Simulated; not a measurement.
# CBCl2NO: the cost of one run

Computed with an electronic-structure code, Gaussian basis. Level: the settings change from run to run.

### 1 The molecule

The structure was relaxed beforehand with PBE0-D4 in a triple-zeta def2 set.

SMILES `O=C=NB(Cl)Cl`, 6 atoms, charge 0, spin multiplicity 1.

Atoms are counted from 1 here; the program's logs count them from 0.

Bond lengths: O1–C2 1.157 Å, C2–N3 1.202 Å, N3–B4 1.404 Å, B4–Cl5 1.750 Å, B4–Cl6 1.743 Å. Angles: O1–C2–N3 175.6°, C2–N3–B4 147.9°, N3–B4–Cl5 121.1°, N3–B4–Cl6 119.5°, Cl5–B4–Cl6 119.4°.

Geometry (Å):

```
O     0.55045   -2.62744    0.12689
C     0.41141   -1.48212    0.21195
N     0.31944   -0.29484    0.37633
B    -0.19910    0.93111   -0.07156
Cl   -1.19738    1.02111   -1.50581
Cl    0.15739    2.38807    0.81589
```

### 2 r2SCAN50/x2c-TZVPPall

Options: charge +1, multiplicity 2, D4 dispersion, the search for lower states set to light.

The input, in.yaml:

```yaml
crystal:
  periodic: [false, false, false]
  atoms:
    - {symbol: O, position_ang: [0.550449, -2.627440, 0.126891]}
    - {symbol: C, position_ang: [0.411408, -1.482115, 0.211951]}
    - {symbol: N, position_ang: [0.319440, -0.294839, 0.376334]}
    - {symbol: B, position_ang: [-0.199103, 0.931114, -0.071558]}
    - {symbol: Cl, position_ang: [-1.197382, 1.021108, -1.505806]}
    - {symbol: Cl, position_ang: [0.157386, 2.388072, 0.815888]}
basis:
  gaussian: {orbitals: x2c-TZVPPall}
total_charge: 1
magnetization: {spin_polarized: true, initial_magnetization: 1}
hamiltonian: {xc: {name: r2SCAN50}, dispersion: d4}
scf: {lower_state_search: light}
output: {forces: true}
```

Launch:

```
$ dft run in.yaml --threads 4 --pin off --events-out ev --progress --plain --max-ram 10444MiB
```

Q: Estimate wall time and peak memory on 4 threads of Arm Neoverse V2, shared host.

About 27 s, with a peak of 1.1 GiB.
